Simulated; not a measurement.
# 6 CH3CN in a periodic box: molecular dynamics, part 3 of 3

Aim: see how the packed molecules move, order and perhaps react. The start is relaxed first. Runs: 80 steps of 0.5 fs under a Langevin thermostat at 350 K; 100 steps of 0.5 fs at constant energy, with velocities drawn for 350 K. The molecules were packed at random to 0.603 g/cm³.

DFT r2SCAN+D3(BJ), plane waves, PAW, scalar-relativistic, no spin polarisation.

## 9. More of the same log: dynamics from the last frame of the run before

The log, continued (excerpt; [...] marks lines left out):

```text
md step     2: t =     1.00 fs  T =   363.4 K  F+E_penalty+E_count = -5614.97666288 eV  E_kin = 1.643868 eV  conserved = -5613.33279531 eV  (8 SCF iters)
[...]
md step    17: t =     8.50 fs  T =   357.1 K  F+E_penalty+E_count = -5614.94630911 eV  E_kin = 1.615431 eV  conserved = -5613.33087783 eV  (4 SCF iters)
[...]
  atom   7  C     -1.21052718     0.84909658     0.61657545
  atom   8  C     -0.23730168    -1.33016345    -1.24923670
[...]
--- MD trajectory: 100 steps, t = 0.0 → 50.0 fs ---
  final state: T = 312.8 K   F+E_penalty+E_count = -5614.74779435 eV   E_kin = 1.415068 eV
  conserved energy: peak-to-peak 6.955e-3 eV (1.932e-4 eV/atom) over 50.0 fs
settings of this run that can trade accuracy for cost: accuracy: low. Do not mix this run's numbers with those of runs without the same settings; the input reference describes each key
```

Wall time 17 min (2 threads of Arm Neoverse V2, shared host); peak memory 1.3 GiB.

## 10. The trajectory

One step in 6; energies are changes from step 0; msd is the mean square displacement from the start, the centre of mass held:

```csv
time (fs),T (K),potential energy change (meV/atom),total energy change (meV/atom),msd H (Å²),msd C (Å²),msd N (Å²)
0.0,350,0.0,0.00,0.000,0.000,0.000
3.0,323,3.5,0.01,0.008,0.001,0.001
6.0,335,1.9,-0.01,0.020,0.002,0.002
9.0,349,0.2,0.02,0.036,0.005,0.004
12.0,359,-1.2,-0.07,0.065,0.008,0.006
15.0,269,10.2,0.08,0.099,0.011,0.008
18.0,348,0.1,-0.10,0.120,0.015,0.011
21.0,293,7.2,0.07,0.142,0.019,0.014
24.0,344,0.7,-0.04,0.175,0.023,0.017
27.0,312,4.8,0.03,0.207,0.029,0.020
30.0,333,2.2,-0.01,0.233,0.036,0.024
33.0,352,-0.3,-0.07,0.273,0.043,0.029
36.0,286,8.2,0.06,0.321,0.050,0.034
39.0,357,-0.9,-0.08,0.355,0.059,0.040
42.0,319,4.0,0.08,0.390,0.069,0.047
45.0,376,-3.4,-0.08,0.449,0.076,0.055
48.0,284,8.4,0.07,0.511,0.084,0.064
50.0,313,4.6,-0.06,0.545,0.089,0.071
```

time (fs), T (K) and a bar:
```
      0.0        350 ##########################
      2.0        352 ###########################
      4.5        297 #########
      6.5        352 ###########################
      8.5        357 ############################
     11.0        359 #############################
     13.0        329 ###################
     15.0        269 
     17.5        344 ########################
     19.5        305 ############
     21.5        310 #############
     24.0        344 ########################
     26.0        296 ########
     28.5        355 ############################
     30.5        319 ################
     32.5        339 #######################
     35.0        321 #################
     37.0        281 ####
     39.0        357 ############################
     41.5        325 ##################
     43.5        359 #############################
     45.5        362 ##############################
     48.0        284 #####
     50.0        313 ##############
```

Pair distribution over the second half of the run:

```csv
r (Å),g H–H,g C–H,g C–C
0.68,0.00,0.00,0.00
0.84,0.00,0.00,0.00
1.00,0.00,10.37,0.00
1.16,0.00,13.28,0.00
1.32,0.00,0.00,2.94
1.48,0.00,0.00,11.68
1.64,2.83,0.00,0.00
1.80,8.78,0.00,0.00
1.96,0.96,1.77,0.00
2.12,0.00,4.28,0.00
2.28,0.03,0.41,0.00
2.44,0.32,0.00,0.00
2.60,0.27,0.26,0.00
2.76,0.32,0.51,0.00
2.92,0.28,0.59,0.00
3.08,0.47,0.74,0.15
3.24,0.19,0.65,0.74
3.40,0.29,0.76,2.08
3.56,0.87,0.94,1.08
3.72,0.92,1.04,1.52
3.88,0.74,1.01,1.60
4.04,1.15,0.77,1.30
4.20,1.20,0.90,1.46
```

First peaks of g(r) (not always the tallest), and, where a minimum follows, the mean number of second-named atoms round a first-named one up to the next minimum:

```
pair  peak (Å)  height  minimum (Å)  neighbours
 H–H      1.80     8.8         2.04         2.0
 C–H      1.08    21.6         1.32         1.5
 C–C      1.48    11.7         1.64         1.0
```

## 11. Snapshots as a file

Positions (Å) and forces (eV/Å):

```xyz
36
Lattice="8.788 0.000 0.000 0.000 8.788 0.000 0.000 0.000 8.788" Properties=species:S:1:pos:R:3:forces:R:3 pbc="T T T" time_fs=16.5 T=309 dE=0.1867
C     2.379    2.065    3.983    1.124   -1.751   -0.273
C     1.281    2.603    4.694    0.031    1.132   -0.701
N     0.340    3.085    5.137   -0.712    0.166    0.715
H     3.027    2.677    3.347   -0.822    0.583    0.136
H     3.076    1.642    4.713   -0.105   -0.329   -0.074
H     1.948    1.255    3.358    0.537    0.315    0.254
C     0.746    7.628    4.592   -2.108    1.095    0.888
C     1.154    8.242    5.842    1.162   -0.453    2.124
N     1.538    8.539    6.910   -0.800   -0.167   -1.937
H     0.356    8.436    3.972   -0.079   -0.066   -0.305
H     1.547    7.169    4.077    0.789   -0.795   -0.331
H    -0.131    6.966    4.818    1.028    0.228   -0.374
C     6.527    3.334    2.849    0.967    2.878    1.542
C     6.365    3.643    1.467   -0.305   -0.222    0.676
N     6.020    3.969    0.424    0.098    0.225   -1.172
H     5.641    3.733    3.336   -0.254    0.195    0.045
H     6.551    2.321    3.101    0.565   -1.612    0.075
H     7.385    3.944    3.346   -1.157   -1.410   -1.036
C     7.834    7.019    0.950    0.149   -0.136    0.496
C     8.802    6.038    1.501   -1.315    0.934   -0.066
N     9.413    5.231    2.056    0.341   -0.011   -0.232
H     7.948    8.037    1.375    0.179   -0.763    0.168
H     7.982    7.159   -0.112    0.008   -0.276   -0.336
H     6.803    6.667    1.157    0.659    0.045   -0.143
C     3.792    6.441    0.272    0.354   -2.105    2.256
C     4.221    6.457    1.709   -0.389   -0.319   -0.548
N     4.551    6.248    2.802   -0.118    0.427   -0.569
H     3.562    7.380   -0.119    0.094    1.640   -0.661
H     4.611    5.875   -0.216   -0.754    0.379   -0.232
H     2.829    5.888    0.288    0.688   -0.026   -0.241
C     0.284    2.408    8.508    0.048   -0.497    1.772
C     0.116    1.724    9.828    0.299    0.322   -1.546
N    -0.019    1.101   10.788   -0.024    0.133    0.270
H    -0.160    3.406    8.638   -0.025   -0.502   -0.691
H     1.352    2.493    8.331    0.135    0.136   -0.026
H    -0.101    1.733    7.736   -0.289    0.609    0.075
36
Lattice="8.788 0.000 0.000 0.000 8.788 0.000 0.000 0.000 8.788" Properties=species:S:1:pos:R:3:forces:R:3 pbc="T T T" time_fs=33.5 T=357 dE=-0.0362
C     2.465    1.982    4.089    0.003    2.060    0.512
C     1.381    2.745    4.745   -2.267   -0.716    1.067
N     0.346    3.136    5.152    2.504   -0.425   -0.754
H     2.941    2.789    3.530    0.338   -0.347   -0.609
H     3.246    1.553    4.728   -0.667    0.000    0.135
H     1.975    1.291    3.431    0.062   -0.432   -0.360
C     0.695    7.675    4.582    1.752   -1.403   -0.915
C     1.238    8.260    5.773   -0.218    0.242    0.566
N     1.601    8.642    6.802    0.089   -0.058   -0.319
H     0.359    8.337    3.792   -0.428    0.290    0.341
H     1.494    7.048    4.099   -0.252    0.675    0.334
H     0.030    6.878    4.865   -0.940    0.038    0.062
C     6.523    3.414    2.842   -0.057   -1.302    0.074
C     6.268    3.688    1.433   -0.863    0.466   -0.196
N     6.011    4.005    0.343    0.460   -0.494    0.895
H     5.638    3.401    3.507    0.167    0.233   -0.795
H     7.010    2.412    2.938   -0.228    0.879   -0.062
H     7.199    4.162    3.211    0.443    0.247    0.249
C     7.843    6.949    1.053   -1.195    0.855   -0.417
C     8.737    6.030    1.611    1.246   -0.883    0.506
N     9.434    5.254    2.104    0.208   -0.140   -0.003
H     8.011    7.960    1.426    0.191   -0.016    0.060
H     7.926    6.981   -0.044   -0.336   -0.194    0.370
H     6.861    6.637    1.442   -0.095    0.207   -0.648
C     3.693    6.322    0.338   -2.118    1.378   -0.922
C     4.185    6.293    1.659   -0.262   -0.328    0.286
N     4.574    6.223    2.734    0.432    0.089    0.956
H     3.326    7.365    0.098    0.537   -0.956    0.119
H     4.463    6.039   -0.341    0.492   -0.287   -0.659
H     2.782    5.692    0.205    0.801    0.150    0.251
C     0.323    2.345    8.528   -0.308   -0.138   -0.778
C     0.077    1.717    9.766   -0.059   -1.224    2.048
N    -0.068    1.131   10.763    0.125    0.669   -0.965
H    -0.435    3.092    8.346    0.067    0.549   -0.034
H     1.340    2.720    8.526    0.005    0.206   -0.287
H     0.180    1.585    7.756    0.369    0.108   -0.107
36
Lattice="8.788 0.000 0.000 0.000 8.788 0.000 0.000 0.000 8.788" Properties=species:S:1:pos:R:3:forces:R:3 pbc="T T T" time_fs=50.0 T=313 dE=0.1662
C     2.526    2.079    4.177   -0.323   -1.713   -0.204
C     1.396    2.710    4.760   -2.373    1.778    0.283
N     0.440    3.225    5.193    1.453   -0.816   -0.419
H     3.146    2.693    3.520   -0.069   -0.013    0.456
H     2.974    1.583    5.029    1.140    0.231    0.045
H     2.149    1.190    3.625    0.142    0.680   -0.198
C     0.716    7.638    4.547   -1.210    0.849    0.617
C     1.257    8.244    5.756   -0.237   -1.330   -1.249
N     1.689    8.757    6.682    0.506    0.466    1.027
H     0.286    8.505    4.027    0.089   -0.366   -0.443
H     1.403    7.091    3.926    0.517   -0.021   -0.025
H    -0.134    6.978    4.778    0.375    0.122    0.116
C     6.531    3.476    2.792    0.224    1.552    0.084
C     6.115    3.776    1.447    1.221    0.199   -1.662
N     6.040    3.992    0.306   -0.443   -0.170    0.937
H     5.615    3.278    3.318    0.032   -0.438    0.881
H     7.293    2.703    2.766   -0.366   -0.350    0.232
H     7.041    4.382    3.226   -0.714   -0.795   -0.322
C     7.757    6.932    1.125    1.001   -0.769    0.409
C     8.711    5.965    1.731    0.585   -0.792    0.320
N     9.523    5.232    2.163   -1.553    1.388   -0.837
H     8.116    7.930    1.400   -0.285   -0.111   -0.192
H     7.814    6.766    0.054    0.068    0.213   -0.247
H     6.715    6.784    1.410    0.240   -0.135    0.374
C     3.546    6.255    0.312    1.757   -0.396   -0.231
C     4.138    6.098    1.668   -0.030    1.231   -0.678
N     4.620    6.213    2.718   -0.418   -0.439   -0.615
H     3.103    7.225    0.152   -0.337    0.307    0.387
H     4.275    6.129   -0.536   -0.126    0.058    1.206
H     2.853    5.474    0.141   -1.037   -0.633   -0.007
C     0.341    2.330    8.459   -0.057    0.905   -0.274
C     0.092    1.676    9.743   -0.698   -0.977    1.704
N    -0.123    1.153   10.784    0.789    1.405   -2.870
H    -0.508    2.909    8.023    0.310   -0.297    0.996
H     1.196    3.024    8.575   -0.431   -0.306   -0.001
H     0.584    1.661    7.637    0.258   -0.517    0.404
```

On run 2: The temperature starts at 350 K and averages 327 K in the second half, where it ranges from 278 to 380 K. The total energy strays from its start by at most 0.10 meV/atom, 0.3 % of the mean kinetic energy, which is good for a step of 0.5 fs. Over the second half H atoms stand 0.6 Å (root mean square) from where they began, and the farthest move is 1.2 Å.

## 12. Summary of results

The summary covers parts 1 to 3.

```
                                    quantity                                    value
                     relaxation of the start                 12 moves, 2.234 eV lower
                               run 1: length                       80 steps of 0.5 fs
     run 1: temperature, first and last step                            340 and 220 K
             run 1: temperature, second half            mean 262 K, from 205 to 343 K
        run 1: potential energy, second half  +23 meV/atom from this run's first step
run 1: mean square displacement, second half             H 0.093, C 0.024, N 0.022 Å²
                               run 2: length                      100 steps of 0.5 fs
     run 2: temperature, first and last step                            350 and 313 K
             run 2: temperature, second half            mean 327 K, from 278 to 380 K
        run 2: potential energy, second half   +3 meV/atom from this run's first step
   run 2: largest change of the total energy                            0.10 meV/atom
run 2: mean square displacement, second half             H 0.344, C 0.056, N 0.040 Å²
```

**Reading.** Mean temperatures of the second halves: 262 K, 327 K. In the last run: over the second half H atoms stand 0.6 Å (root mean square) from where they began, and the farthest move is 1.2 Å. Averages from a run of 50 fs with 36 atoms are rough. The nuclei move classically, without zero-point motion, which matters most for hydrogen. The settings are cheap ones for dynamics (low accuracy level or one k-point).
